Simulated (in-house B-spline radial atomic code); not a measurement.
**Rg⁹⁷⁺: binding energies from hole states**

Aim: binding energies of the shells of Rg⁹⁷⁺, from runs with electrons taken out, set against the orbital energies of the parent.

Program: in-house B-spline radial atomic code version 1. Level of theory: Dirac-Hartree-Fock, average of configuration, Fermi nucleus, basis-set limit. These are calculated values, not measurements, unless marked.

**1. Starting point**

* element: roentgenium (Z = 111)
* charge: +97
* electrons: 14
* configuration: [Ne] 3s2 3p2
* Hamiltonian: Dirac-Coulomb
* nucleus: Fermi, rms radius 6.052 fm

The outer shells:

[Ne] 3s2 3p2
```
[Ne] core
3s [↑↓]
3p [↑ ][↑ ][  ]
```

The boxes draw the filling by Hund's rule, which heavy ions in jj coupling don't follow; these runs average over all states of the configuration.

The configuration is taken from the isoelectronic series, and need not be the lowest at this charge.

Input settings:

```ini
Z = 111
electrons = 14.0
configuration = [Ne] 3s2 3p2
hamiltonian = dirac
method = hf
spin_polarised = False
nucleus = fermi
rms_radius = 6.0522139476378785
mass_number = 282
atomic_mass = 282.169343
speed_of_light = 137.035999084
```

The reference is known from an earlier run: -31510.682111 hartree in all. Up to eight levels, counted from the top:

```tsv
orbital	occupation	energy (eV)	<r> (bohr)
1s1/2	2	-198640.1	0.009986
2s1/2	2	-48548.3	0.04058
2p1/2	2	-47608.0	0.03161
2p3/2	4	-37078.8	0.04438
3s1/2	2	-19261.7	0.1026
3p1/2	0.666667	-18939.6	0.09433
3p3/2	1.33333	-16044.6	0.1137
```

**2. The 1s hole**

Settings: those of step 1 with these lines changed.

```diff
@@ -1,4 +1,4 @@
 Z = 111
-electrons = 14.0
-configuration = [Ne] 3s2 3p2
+electrons = 13.0
+configuration = 1s1 2s2 2p6 3s2 3p2
 hamiltonian = dirac
```

Results of the run (chosen fields of its result record, rounded):

```text
{
  "status": "converged",
  "iterations": 7,
  "energy [hartree]": {"total": -24212.447223, "kinetic": 37109.3402266, "nuclear": -62652.8968374, "coulomb": 1495.92645198, "exact_exchange": -164.817064179},
  "breit [hartree]": {"gaunt": 26.6611, "retardation": -2.95574, "frequency_dependence": -1.036036},
  "qed [hartree]": {"uehling": -17.90242, "wichmann_kroll": 1.120037},
  "recoil [hartree]": 0.03453524,
  "orbitals [hartree, bohr; first row names the columns]": [
    ["name", "occ", "eps", "<r>"],
    ["1s1/2", 1.0, -7394.9846, 0.0099705],
    ["2s1/2", 2.0, -1814.7974, 0.040237],
    ["2p1/2", 2.0, -1789.9417, 0.03116],
    ["2p3/2", 4.0, -1389.2834, 0.043962],
    ["3s1/2", 2.0, -721.43759, 0.10164],
    ["3p1/2", 0.66667, -711.8954, 0.093115],
    ["3p3/2", 1.3333, -601.70202, 0.11253]
  ],
  "sum_r [bohr^k]": {"-1": 564.9448, "1": 0.7440193, "2": 0.06656021},
  "energy_minus_base [hartree]": 7298.23489
}
```

Run time: 0.19 s. Hardware: 1 thread, shared host.

energy_minus_base is the energy less that of the reference run.

**3. The 2s hole**

Settings: those of step 2 with these lines changed.

```diff
@@ -2,3 +2,3 @@
 electrons = 13.0
-configuration = 1s1 2s2 2p6 3s2 3p2
+configuration = 1s2 2s1 2p6 3s2 3p2
 hamiltonian = dirac
```

Results of the run:

```text
{
  "status": "converged",
  "iterations": 7,
  "energy [hartree]": {"total": -29726.8442792, "kinetic": 45723.1652808, "nuclear": -76930.1880084, "coulomb": 1712.19372283, "exact_exchange": -232.015274451},
  "breit [hartree]": {"gaunt": 59.03368, "retardation": -4.837574, "frequency_dependence": -2.067357},
  "qed [hartree]": {"uehling": -26.40468, "wichmann_kroll": 1.666706},
  "recoil [hartree]": 0.03569895,
  "orbitals [hartree, bohr; first row names the columns]": [
    ["name", "occ", "eps", "<r>"],
    ["1s1/2", 2.0, -7330.4242, 0.0099859],
    ["2s1/2", 1.0, -1806.2433, 0.040538],
    ["2p1/2", 2.0, -1772.1613, 0.031467],
    ["2p3/2", 4.0, -1381.4195, 0.04419],
    ["3s1/2", 2.0, -718.68351, 0.10195],
    ["3p1/2", 0.66667, -708.26802, 0.093622],
    ["3p3/2", 1.3333, -600.02104, 0.11285]
  ],
  "sum_r [bohr^k]": {"-1": 693.7992, "1": 0.7169906, "2": 0.06522999},
  "energy_minus_base [hartree]": 1783.83783
}
```

Run time: 0.19 s. Hardware: 1 thread, shared host.

**4. The 2p1/2 hole**

In configurations, a minus sign after the shell means j = l − 1/2 and a plus sign j = l + 1/2; the count of electrons follows.

Settings: those of step 3 with these lines changed.

```diff
@@ -2,3 +2,3 @@
 electrons = 13.0
-configuration = 1s2 2s1 2p6 3s2 3p2
+configuration = 1s2 2s2 2p-1 2p+4 3s2 3p2
 hamiltonian = dirac
```

Results of the run:

```text
{
  "status": "converged",
  "iterations": 7,
  "energy [hartree]": {"total": -29761.5834757, "kinetic": 45740.4126511, "nuclear": -76940.2378613, "coulomb": 1672.26271625, "exact_exchange": -234.02098173},
  "breit [hartree]": {"gaunt": 55.79638, "retardation": -4.741853, "frequency_dependence": -2.122068},
  "qed [hartree]": {"uehling": -27.93992, "wichmann_kroll": 1.744239},
  "recoil [hartree]": 0.04099561,
  "orbitals [hartree, bohr; first row names the columns]": [
    ["name", "occ", "eps", "<r>"],
    ["1s1/2", 2.0, -7340.0083, 0.009976],
    ["2s1/2", 2.0, -1806.7235, 0.040416],
    ["2p1/2", 1.0, -1778.2561, 0.031288],
    ["2p3/2", 4.0, -1384.8285, 0.044113],
    ["3s1/2", 2.0, -719.64983, 0.10189],
    ["3p1/2", 0.66667, -708.31022, 0.093762],
    ["3p3/2", 1.3333, -600.6013, 0.11275]
  ],
  "sum_r [bohr^k]": {"-1": 693.9424, "1": 0.7251571, "2": 0.06580375},
  "energy_minus_base [hartree]": 1749.09864
}
```

It took 0.2 s on 1 thread, shared host.

Radial density 4πr²n(r) and radial functions P(r) = rR(r):

```tsv
r (bohr)	4πr²n	2p3/2	3p3/2
0.000786	52.67	0.0274	0.0170
0.00109	73.38	0.0491	0.0304
0.00151	98.93	0.0870	0.0538
0.00210	128.5	0.1540	0.0951
0.00291	157.5	0.2676	0.1648
0.00404	179.8	0.4586	0.2813
0.00560	186.6	0.7657	0.4666
0.00777	173.1	1.2395	0.7472
0.0108	146.5	1.9225	1.1370
0.0150	130.8	2.7979	1.5972
0.0207	145.7	3.7170	1.9805
0.0288	170.8	4.4158	2.0079
0.0399	151.5	4.4478	1.2867
0.0554	90.74	3.5755	-0.3512
0.0768	58.51	2.1104	-2.3077
0.107	47.76	0.7981	-3.2729
0.148	19.50	0.1714	-2.4823
0.205	2.391	0.0165	-0.9945
0.284	0.06050	0.0006	-0.1781
0.395	0.0001729	0.0000	-0.0104
```

On the record's full grid the radial density has clear maxima near r = 0.0056, 0.029 bohr.

X-ray form factor of the spherical density:

```tsv
sinθ/λ (1/Å)	f (electrons)
0	13.000
0.1	12.995
0.2	12.981
0.3	12.956
0.4	12.923
0.6	12.828
0.8	12.697
1	12.532
1.4	12.112
1.8	11.595
2.5	10.543
4	8.252
6	6.094
```

**5. The 2p3/2 hole**

Settings: those of step 4 with these lines changed.

```diff
@@ -2,3 +2,3 @@
 electrons = 13.0
-configuration = 1s2 2s2 2p-1 2p+4 3s2 3p2
+configuration = 1s2 2s2 2p-2 2p+3 3s2 3p2
 hamiltonian = dirac
```

Results of the run:

```text
{
  "status": "converged",
  "iterations": 7,
  "energy [hartree]": {"total": -30148.2900368, "kinetic": 47494.4159511, "nuclear": -79133.3266678, "coulomb": 1733.61808008, "exact_exchange": -242.997400116},
  "breit [hartree]": {"gaunt": 59.78041, "retardation": -4.685643, "frequency_dependence": -1.476278},
  "qed [hartree]": {"uehling": -28.50227, "wichmann_kroll": 1.787},
  "recoil [hartree]": 0.03802105,
  "orbitals [hartree, bohr; first row names the columns]": [
    ["name", "occ", "eps", "<r>"],
    ["1s1/2", 2.0, -7326.431, 0.0099832],
    ["2s1/2", 2.0, -1802.9043, 0.040475],
    ["2p1/2", 2.0, -1771.7366, 0.031497],
    ["2p3/2", 3.0, -1382.1062, 0.044176],
    ["3s1/2", 2.0, -718.8269, 0.10201],
    ["3p1/2", 0.66667, -707.97209, 0.093662],
    ["3p3/2", 1.3333, -599.6789, 0.11296]
  ],
  "sum_r [bohr^k]": {"-1": 713.7119, "1": 0.7135113, "2": 0.06490142},
  "energy_minus_base [hartree]": 1362.39207
}
```

Wall time 0.19 s (1 thread, shared host).

**6. The 3s hole**

Settings: those of step 5 with these lines changed.

```diff
@@ -2,3 +2,3 @@
 electrons = 13.0
-configuration = 1s2 2s2 2p-2 2p+3 3s2 3p2
+configuration = 1s2 2s2 2p6 3s1 3p2
 hamiltonian = dirac
```

Results of the run:

```text
{
  "status": "converged",
  "iterations": 7,
  "energy [hartree]": {"total": -30802.8547673, "kinetic": 47789.9284448, "nuclear": -80179.9398952, "coulomb": 1845.84158864, "exact_exchange": -258.684905636},
  "breit [hartree]": {"gaunt": 62.68375, "retardation": -5.140275, "frequency_dependence": -2.019092},
  "qed [hartree]": {"uehling": -27.90432, "wichmann_kroll": 1.753851},
  "recoil [hartree]": 0.03756535,
  "orbitals [hartree, bohr; first row names the columns]": [
    ["name", "occ", "eps", "<r>"],
    ["1s1/2", 2.0, -7313.4005, 0.0099856],
    ["2s1/2", 2.0, -1794.9142, 0.040582],
    ["2p1/2", 2.0, -1761.3198, 0.031579],
    ["2p3/2", 4.0, -1373.5696, 0.044334],
    ["3s1/2", 1.0, -716.60742, 0.10228],
    ["3p1/2", 0.66667, -704.23183, 0.094031],
    ["3p3/2", 1.3333, -597.04155, 0.11334]
  ],
  "sum_r [bohr^k]": {"-1": 723.122, "1": 0.6577219, "2": 0.05558187},
  "energy_minus_base [hartree]": 707.827344
}
```

Run time: 0.19 s. Hardware: 1 thread, shared host.

**7. The 3p hole**

Settings: those of step 6 with these lines changed.

```diff
@@ -2,3 +2,3 @@
 electrons = 13.0
-configuration = 1s2 2s2 2p6 3s1 3p2
+configuration = 1s2 2s2 2p6 3s2 3p1
 hamiltonian = dirac
```

Results of the run:

```text
{
  "status": "converged",
  "iterations": 7,
  "energy [hartree]": {"total": -30885.6149465, "kinetic": 48120.0659633, "nuclear": -80595.6252719, "coulomb": 1856.57896597, "exact_exchange": -266.634603814},
  "breit [hartree]": {"gaunt": 62.58796, "retardation": -5.092612, "frequency_dependence": -1.921546},
  "qed [hartree]": {"uehling": -28.4141, "wichmann_kroll": 1.781518},
  "recoil [hartree]": 0.03861554,
  "orbitals [hartree, bohr; first row names the columns]": [
    ["name", "occ", "eps", "<r>"],
    ["1s1/2", 2.0, -7313.1536, 0.009985],
    ["2s1/2", 2.0, -1795.0942, 0.040553],
    ["2p1/2", 2.0, -1760.9192, 0.031583],
    ["2p3/2", 4.0, -1373.2767, 0.044338],
    ["3s1/2", 2.0, -715.53255, 0.10234],
    ["3p1/2", 0.33333, -704.49851, 0.094055],
    ["3p3/2", 0.66667, -597.49767, 0.1133]
  ],
  "sum_r [bohr^k]": {"-1": 726.8834, "1": 0.6531528, "2": 0.05425844},
  "energy_minus_base [hartree]": 625.067165
}
```

Wall time 0.18 s (1 thread, shared host).

**8. Binding energies**

| hole | ΔSCF (eV) | −ε of the parent (eV) | −ε less ΔSCF (eV) |
| --- | --- | --- | --- |
| 1s | 198595.1 | 198640.1 | 45.00 |
| 2s | 48540.7 | 48548.3 | 7.61 |
| 2p1/2 | 47595.4 | 47608.0 | 12.57 |
| 2p3/2 | 37072.6 | 37078.8 | 6.26 |
| 3s | 19261.0 | 19261.7 | 0.74 |
| 3p | 17008.9 | - | - |

**Reading.** Koopmans' values overshoot, as they freeze the orbitals; relaxation lowers the cost by 45.0 eV for 1s and 0.74 eV for 3s. The spin-orbit splitting of the 2p hole is 10522.82 eV. Two partly filled shells share a symmetry and can mix in the average, which may lower the energy, in these hole states: 2p1/2; 2p3/2. A dash stands where an open shell is averaged over j, so that no single parent level belongs to the hole. Values are for the free ion, measured from the vacuum level.
